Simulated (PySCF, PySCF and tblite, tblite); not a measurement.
# C₅H₆FN₃O: a path driven as rotation about a bond, and NMR exchange, part 2 of 2

PySCF and tblite. Atoms count from 0. Earlier steps stand in the parts before.

### 7 Shieldings, saddle of leg 1: CAM-B3LYP/pcSseg-1 in chloroform

What the job is given:

```
{"job": {"kind": "nmr", "xc": "CAM-B3LYP", "basis": "pcSseg-1", "solvent": "chloroform", "pop": false}, "charge": 0, "multiplicity": 1}
C      2.606765     0.317648     0.868877
C      1.916289     0.309960    -0.466194
O      2.442973     0.583283    -1.509940
C      0.484562    -0.104929    -0.382525
N     -0.541930     0.729345    -0.251215
N     -1.612058    -0.023819    -0.226647
C     -2.929108     0.520616    -0.104729
N     -1.384918    -1.310374    -0.330011
C     -0.069673    -1.395532    -0.431168
F      0.567882    -2.548666    -0.537240
H      3.638600     0.638562     0.756182
H      2.076808     0.988531     1.542679
H      2.576371    -0.683573     1.296473
H     -3.510237     0.295501    -0.999580
H     -3.431173     0.086722     0.760036
H     -2.831153     1.596727     0.015003
```

Standard output:

```text
coarse grid: 14512 points
cycle   1  E = -532.8608937746  dE =  2.314e+00  |g| = 1.019e+00  |ddm| = 3.805e+00
cycle   2  E = -532.6499521667  dE =  2.109e-01  |g| = 1.542e+00  |ddm| = 2.095e+00
cycle   3  E = -533.0595223621  dE = -4.096e-01  |g| = 1.368e-01  |ddm| = 1.390e+00
cycle   4  E = -533.0620788281  dE = -2.556e-03  |g| = 8.386e-02  |ddm| = 1.354e-01
cycle   5  E = -533.0633519493  dE = -1.273e-03  |g| = 1.858e-02  |ddm| = 6.579e-02
cycle   6  E = -533.0634135893  dE = -6.164e-05  |g| = 7.105e-03  |ddm| = 1.755e-02
cycle   7  E = -533.0634252251  dE = -1.164e-05  |g| = 2.212e-03  |ddm| = 8.119e-03
cycle   8  E = -533.0634263604  dE = -1.135e-06  |g| = 8.631e-04  |ddm| = 3.014e-03
final grid: 144064 points
cycle   9  E = -533.1540437415  dE = -3.265e-05  |g| = 5.148e-03  |ddm| = 1.791e-02
cycle  10  E = -533.1540424447  dE =  1.297e-06  |g| = 6.138e-03  |ddm| = 7.872e-03
cycle  11  E = -533.1540488548  dE = -6.410e-06  |g| = 8.404e-04  |ddm| = 4.541e-03
cycle  12  E = -533.1540489717  dE = -1.169e-07  |g| = 2.429e-04  |ddm| = 6.848e-04
cycle  13  E = -533.1540489814  dE = -9.704e-09  |g| = 1.194e-04  |ddm| = 2.874e-04
cycle  14  E = -533.1540489840  dE = -2.600e-09  |g| = 1.839e-05  |ddm| = 9.371e-05
cycle  15  E = -533.1540489841  dE = -1.069e-10  |g| = 1.097e-05  |ddm| = 2.964e-05
converged SCF energy = -533.1540489841

GIAO shielding tensors (ppm)
atom      isotropic    diamagn.    paramagn.     s11        s22        s33       span
  0 C      146.530     251.400    -104.870    117.914    131.634    190.043     72.130
  1 C      -26.801     243.997    -270.798   -126.755    -51.557     97.909    224.664
  2 O     -368.422     397.773    -766.195  -1010.247   -437.601    342.582   1352.829
  3 C       45.295     262.396    -217.101    -10.966     21.473    125.378    136.344
  4 N     -107.003     329.053    -436.056   -330.098   -128.997    138.086    468.184
  5 N       12.231     336.718    -324.487   -119.476     50.389    105.780    225.256
  6 C      142.251     242.221     -99.971    115.058    124.301    187.393     72.335
  7 N      -69.724     331.035    -400.760   -271.943    -98.359    161.129    433.072
  8 C       13.352     252.846    -239.494    -48.597     32.181     56.472    105.070
  9 F      335.559     473.323    -137.763    251.790    338.329    416.560    164.770
 10 H       29.353      27.009       2.344     26.391     26.812     34.856      8.466
 11 H       28.862      30.015      -1.153     25.507     29.420     31.660      6.153
 12 H       28.936      29.406      -0.470     25.673     29.526     31.611      5.938
 13 H       27.523      27.219       0.304     23.682     25.532     33.355      9.673
 14 H       27.495      27.900      -0.405     23.560     25.797     33.126      9.566
 15 H       27.470      28.945      -1.475     23.189     27.048     32.172      8.983
```

It took 69 s on 1 thread of Arm Neoverse N1, shared host; peak memory 1.1 GiB.

In short: HOMO -9.02 eV, LUMO 0.25 eV; dipole 4.35 D.

### 8 Shieldings, end: CAM-B3LYP/pcSseg-1 in chloroform

What the job is given:

```
{"job": {"kind": "nmr", "xc": "CAM-B3LYP", "basis": "pcSseg-1", "solvent": "chloroform", "pop": false}, "charge": 0, "multiplicity": 1}
C      2.846098    -0.150429     0.385768
C      1.763231     0.754636    -0.140237
O      1.974203     1.845912    -0.606441
C      0.401589     0.193935    -0.039634
N     -0.693810     0.836178    -0.458453
N     -1.690592     0.045027    -0.212770
C     -3.042206     0.390326    -0.528157
N     -1.372226    -1.102580     0.347099
C     -0.058732    -1.039158     0.469697
F      0.641606    -2.025452     1.000758
H      3.813067     0.329308     0.262910
H      2.674904    -0.362511     1.439600
H      2.836624    -1.097830    -0.149902
H     -3.458287    -0.338710    -1.223731
H     -3.645612     0.394133     0.379794
H     -3.032754     1.379580    -0.979080
```

Standard output:

```text
coarse grid: 14512 points
cycle   1  E = -532.8445637203  dE =  2.348e+00  |g| = 1.068e+00  |ddm| = 3.846e+00
cycle   2  E = -532.5961374377  dE =  2.484e-01  |g| = 1.639e+00  |ddm| = 2.559e+00
cycle   3  E = -533.0683090747  dE = -4.722e-01  |g| = 1.409e-01  |ddm| = 1.757e+00
cycle   4  E = -533.0709833654  dE = -2.674e-03  |g| = 9.066e-02  |ddm| = 1.464e-01
cycle   5  E = -533.0725191468  dE = -1.536e-03  |g| = 2.135e-02  |ddm| = 7.630e-02
cycle   6  E = -533.0726096174  dE = -9.047e-05  |g| = 7.913e-03  |ddm| = 2.010e-02
cycle   7  E = -533.0726270785  dE = -1.746e-05  |g| = 2.863e-03  |ddm| = 1.111e-02
cycle   8  E = -533.0726295015  dE = -2.423e-06  |g| = 1.184e-03  |ddm| = 4.590e-03
final grid: 144064 points
cycle   9  E = -533.1638109204  dE = -3.355e-05  |g| = 5.498e-03  |ddm| = 1.865e-02
cycle  10  E = -533.1638094134  dE =  1.507e-06  |g| = 6.579e-03  |ddm| = 8.634e-03
cycle  11  E = -533.1638165290  dE = -7.116e-06  |g| = 8.335e-04  |ddm| = 4.779e-03
cycle  12  E = -533.1638166447  dE = -1.158e-07  |g| = 2.499e-04  |ddm| = 7.893e-04
cycle  13  E = -533.1638166554  dE = -1.066e-08  |g| = 1.228e-04  |ddm| = 3.162e-04
cycle  14  E = -533.1638166583  dE = -2.872e-09  |g| = 1.750e-05  |ddm| = 9.821e-05
cycle  15  E = -533.1638166584  dE = -1.442e-10  |g| = 1.054e-05  |ddm| = 3.308e-05
converged SCF energy = -533.1638166584

GIAO shielding tensors (ppm)
atom      isotropic    diamagn.    paramagn.     s11        s22        s33       span
  0 C      151.301     252.491    -101.189    132.358    134.138    187.408     55.050
  1 C      -14.577     243.374    -257.951   -112.095    -30.848     99.211    211.307
  2 O     -281.878     400.207    -682.085   -850.388   -357.600    362.355   1212.744
  3 C       47.985     261.369    -213.384     -7.370     33.433    117.893    125.263
  4 N     -122.028     329.415    -451.443   -374.442   -137.394    145.751    520.192
  5 N        2.747     337.209    -334.462   -140.618     39.476    109.384    250.002
  6 C      141.467     241.914    -100.447    113.311    123.923    187.167     73.856
  7 N      -71.970     330.768    -402.739   -265.259   -100.236    149.585    414.844
  8 C        7.429     251.654    -244.225    -54.646     19.864     57.070    111.716
  9 F      318.015     474.277    -156.262    224.779    310.104    419.162    194.383
 10 H       29.398      26.623       2.775     25.758     27.831     34.604      8.845
 11 H       28.867      29.789      -0.922     25.322     29.545     31.734      6.411
 12 H       28.859      29.872      -1.014     25.283     29.642     31.650      6.367
 13 H       27.444      27.368       0.076     23.534     25.812     32.987      9.452
 14 H       27.442      27.357       0.085     23.536     25.805     32.984      9.448
 15 H       27.357      28.563      -1.206     22.814     27.004     32.252      9.438
```

It took 69 s on 1 thread of Arm Neoverse N1, shared host; peak memory 1.1 GiB.

This run: HOMO -9.22 eV, LUMO -0.39 eV; dipole 3.38 D.

### 9 Barriers, rates and exchange

What the job is given:

```
{"job": {"smiles": "CC(=O)c1nn(C)nc1F", "charge": 0, "mult": 1, "motion": "rotation", "what": "aryl carbonyl or vinyl", "atoms": [3, 1], "drives": [{"terms": [["t", [4, 3, 1, 0], 0.25], ["t", [4, 3, 1, 2], 0.25], ["t", [8, 3, 1, 0], 0.25], ["t", [8, 3, 1, 2], 0.25]], "by": 180, "n": 12}], "study": "path", "level": {"kind": "nmr", "xc": "CAM-B3LYP", "basis": "pcSseg-1", "solvent": "chloroform"}, "fields": [100, 600, 900], "first": 0, "seed": 437, "kind": "path"}, "charge": 0, "multiplicity": 1}
C      2.379054     0.831520     0.792786
C      2.009215    -0.308897    -0.113886
O      2.809463    -1.047509    -0.633693
C      0.559305    -0.458029    -0.324814
N     -0.364474     0.327546     0.239089
N     -1.511281    -0.113575    -0.181728
C     -2.755114     0.475203     0.208112
N     -1.451704    -1.145236    -0.994862
C     -0.157123    -1.389920    -1.107201
F      0.305061    -2.367155    -1.852600
H      3.457356     0.871107     0.917177
H      2.016930     1.763393     0.365084
H      1.892877     0.701451     1.756457
H     -3.286464     0.835501    -0.673007
H     -3.374266    -0.267633     0.711381
H     -2.536433     1.301177     0.880295
```

Standard output:

```text
stationary points (kcal/mol above the start)
  n  kind          group   xTB      DFT    lowest mode
  0  minimum      Cs       0.00     0.00      31.6
  1  saddle       C1       3.79     7.52     -52.8
  2  minimum      Cs       1.07     1.35      34.8

GFN2-xTB energies: T/K, barrier G, reaction G (kcal/mol), k forward, k back (1/s)
 150.00     3.79     1.31   1.89e+07   1.51e+09
 200.00     3.90     1.35    4.6e+08   1.37e+10
 250.00     4.02     1.39   3.22e+09   5.23e+10
 298.15     4.14     1.42   1.15e+10   1.26e+11
 350.00     4.28     1.45   3.11e+10   2.49e+11
 400.00     4.42     1.47   6.43e+10   4.08e+11
 500.00     4.72     1.51   1.81e+11   8.24e+11

CAM-B3LYP/pcSseg-1 + D3(BJ), IEF-PCM chloroform energies: T/K, barrier G, reaction G (kcal/mol), k forward, k back (1/s)
 150.00     7.53     1.59       67.9    1.4e+04
 200.00     7.63     1.63    3.8e+04    2.3e+06
 250.00     7.75     1.67   1.74e+06      5e+07
 298.15     7.87     1.70    2.1e+07   3.69e+08
 350.00     8.01     1.73   1.45e+08   1.73e+09
 400.00     8.15     1.75   5.84e+08   5.29e+09
 500.00     8.45     1.79   4.21e+09   2.55e+10
```

Barriers by level (kcal/mol; entropies in cal/(mol K)). Zero-point and thermal terms come from xTB in every row. ΔG‡ leaves symmetry out; the rate counts equivalent paths (a factor of 2); effective ΔG‡, where given, is the barrier that would give that rate by Eyring's equation alone:

```
                                          level   ΔE‡  with zero-point   ΔH‡   ΔS‡  ΔG‡ (298 K)  ΔE of reaction  k at 298 K (1/s)  effective ΔG‡
                                       GFN2-xTB  3.79             3.57  3.07  -3.6         4.14            1.07           1.2e+10           3.73
CAM-B3LYP/pcSseg-1 + D3(BJ), IEF-PCM chloroform  7.52             7.31  6.80  -3.6         7.87            1.35           2.1e+07           7.46
```

Sites that the driver pairs across this motion, and where their lines would merge (no couplings; faster rotations, inversion at nitrogen or exchange between molecules can average them sooner):

```
 nucleus        sites: shielding (ppm)  proton frequency (MHz)  spread (Hz)  coalescence (K)  lines at 298 K
$^{19}$F    F9: 324.2; F9 (end): 318.0                     900         5256        not given               –
$^{13}$C    C1: -17.5; C1 (end): -14.6                     900          659        not given               –
$^{13}$C    C0: 153.7; C0 (end): 151.3                     900          542        not given               –
$^{13}$C        C8: 9.3; C8 (end): 7.4                     900          421        not given               –
$^{17}$O  O2: -278.5; O2 (end): -281.9                     900          406        not given               –
$^{15}$N        N5: 6.8; N5 (end): 2.7                     900          371        not given               –
$^{13}$C      C3: 46.9; C3 (end): 48.0                     900          256        not given               –
$^{15}$N  N4: -119.9; N4 (end): -122.0                     900          196        not given               –
```

A dash: the driver gave no coalescence for this row (it judged the minor form too scarce).

Rows that set an atom against itself at the end compare its shielding in the two forms.

Lines of quadrupolar nuclei are broad, so their coalescence could hardly be seen.

### 10 Nudged elastic band, band settings drawn wide

What the job is given:

```
{"job": {"images": 9, "spring": 1.0, "start": "scan", "climb": false, "fmax": 0.1, "method": "GFN1-xTB", "steps": 200, "xc": "GFN1-xTB", "basis": "xTB", "kind": "neb"}, "charge": 0, "multiplicity": 1}
C      2.379054     0.831520     0.792786
C      2.009215    -0.308897    -0.113886
O      2.809463    -1.047509    -0.633693
C      0.559305    -0.458029    -0.324814
N     -0.364474     0.327546     0.239089
N     -1.511281    -0.113575    -0.181728
C     -2.755114     0.475203     0.208112
N     -1.451704    -1.145236    -0.994862
C     -0.157123    -1.389920    -1.107201
F      0.305061    -2.367155    -1.852600
H      3.457356     0.871107     0.917177
H      2.016930     1.763393     0.365084
H      1.892877     0.701451     1.756457
H     -3.286464     0.835501    -0.673007
H     -3.374266    -0.267633     0.711381
H     -2.536433     1.301177     0.880295
```

Standard output:

```text
image   E - E0 / eV
  0       0.0000
  1       0.0289
  2       0.1328
  3       0.2342
  4       0.2192
  5       0.1202
  6       0.0371
  7       0.0190
  8       0.0212
```

The highest point is number 3, 5.4 kcal/mol above the first.

### 11 Summary of results

This closing draws on all 2 parts.

| quantity | value |
| --- | --- |
| barrier (CAM-B3LYP/pcSseg-1 + D3(BJ), IEF-PCM chloroform) | ΔE‡ 7.5, ΔG‡(298 K) 7.9 kcal/mol |
| barrier (GFN2-xTB) | ΔE‡ 3.8 kcal/mol |
| rate at 298 K | 2.1e+07 s⁻¹ |
| end of the path | 1.4 kcal/mol from the start |

DFT puts the top 7.5 kcal/mol above the start (xTB: 3.8); the rate from the DFT barrier is 2.1e+07 s⁻¹ at 298 K. An error of 1.4 kcal/mol changes that rate tenfold.
